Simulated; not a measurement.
# Mo4Ru: what a guessed cell relaxes into

Where does this trial cell of Mo4Ru go when cell and atoms are let free?

Computed with an electronic-structure code (DFT PBE, scalar-relativistic, plane waves, PAW, unless a step's input says otherwise).

## 1. Starting point

It takes space group P-43m (No. 215, cubic). Conventional cell: a = 4.627 Å, b = 4.627 Å, c = 4.627 Å, α = 90.00°, β = 90.00°, γ = 90.00°. Mo (site symmetry 3m) has 1 Ru at 2.01 Å as nearest neighbours. Around Ru (site symmetry -43m) lie 4 Mo at 2.01 Å.

Structure file:

```cif
data_structure
_symmetry_space_group_name_H-M 'P 1'
_symmetry_Int_Tables_number 1
_cell_length_a 4.6270
_cell_length_b 4.6270
_cell_length_c 4.6270
_cell_angle_alpha 90.000
_cell_angle_beta 90.000
_cell_angle_gamma 90.000
_cell_volume 99.06
loop_
_atom_site_label
_atom_site_type_symbol
_atom_site_fract_x
_atom_site_fract_y
_atom_site_fract_z
_atom_site_occupancy
Mo1 Mo 0.74915 0.74915 0.74915 1
Mo2 Mo 0.25085 0.25085 0.74915 1
Mo3 Mo 0.25085 0.74915 0.25085 1
Mo4 Mo 0.74915 0.25085 0.25085 1
Ru1 Ru 0.00000 0.00000 0.00000 1
```

Recipe of the guess: random cell by space group and Wyckoff sites (P-43m, No. 215). The dimensions are guesses.

## 2. The guess as it stands, on a coarse mesh

The input, input.yaml:

```yaml
crystal:
  lattice:
    - [4.62695963, 0.0, 0.0]
    - [0.0, 4.62695963, 0.0]
    - [0.0, 0.0, 4.62695963]
  atoms:
    - { symbol: Mo, position: [0.74914963, 0.74914963, 0.74914963] }
    - { symbol: Mo, position: [0.25085037, 0.25085037, 0.74914963] }
    - { symbol: Mo, position: [0.25085037, 0.74914963, 0.25085037] }
    - { symbol: Mo, position: [0.74914963, 0.25085037, 0.25085037] }
    - { symbol: Ru, position: [0.0, 0.0, 0.0] }
basis:
  ecutwfc: 420
kpoints:
  mp_grid: { grid: [4, 4, 4] }
hamiltonian:
  xc: pbe
scf:
  occupations: { method: gaussian, width: 0.1 }
  lower_state_search: "off"
output:
  forces: true
  stress: true
  eigenvalues: true
```

Run with:

```sh
> dft run input.yaml --threads 1 --pin off --max-ram 2560MiB --backend cpu --events-out ev --progress --plain --runs-dir out
```

What it wrote, cut to the lines that bear on the results:

```text
Warning: RAYON_NUM_THREADS=1 ignored (pool sized by the plan → 1); use --threads N
[...]
Pseudopotentials: kind: paw
Pseudopotential: Mo, paw, valence charge 14, recommended cutoff 420 eV (normal), Mo.paw
Pseudopotential: Ru, paw, valence charge 16, recommended cutoff 420 eV (normal), Ru.paw
Functional definition: PBE
[...]
Crystal: 5 atoms, lattice volume = 99.057 Å³
Basis set: ecut = 420 eV, 1935 PW (Γ), exchange–correlation on 64×64×64 points (8 copies of the dense FFT grid, shifted against one another)
Bands: 44, of which v1, the nominal top of the filled ones, is band 36 counted from 1 (35 counted from 0)
Symmetry: 24 space group operations
Space group: P-43m (ITA 215), of the structure as read, at distance tolerance 4.6e-5 Å
[...]
SCF converged after 7 iterations
Free energy (F): -25687.287092 eV
[...]
E sigma→0 (E₀):  -25687.267981 eV
Entropy (-TS):   -0.038222 eV (-7.644 meV/atom)
Fermi energy:    15.614792 eV
[...]
--- Forces (eV/Å), atoms counted from 1 ---
  atom   1  Mo    -7.63167378    -7.63167378    -7.63167378
  atom   2  Mo     7.63167378     7.63167378    -7.63167378
  atom   3  Mo     7.63167378    -7.63167378     7.63167378
  atom   4  Mo    -7.63167378     7.63167378     7.63167378
  atom   5  Ru     0.00000000    -0.00000000     0.00000000
[...]
--- Stress (GPa, compression-positive) ---
       30.222306      -0.000000      -0.000000
        0.000000      30.222306       0.000000
       -0.000000       0.000000      30.222306
  P = ⅓ Tr σ = 30.2223 GPa (302.223 kbar)
--- Band table (eV; the first three rows and the last of 10) ---
[...]
```

It took 8.5 s on 1 thread of Intel Xeon at 2.50GHz (Skylake/Cascade Lake), shared host; peak memory 0.34 GiB.

Read-out: pressure 30.2 GPa, largest force 13.22 eV/Å, gap on this mesh none (metal). A guess like this is first relaxed loosely on the coarse mesh.

[end of part 1 of 4]
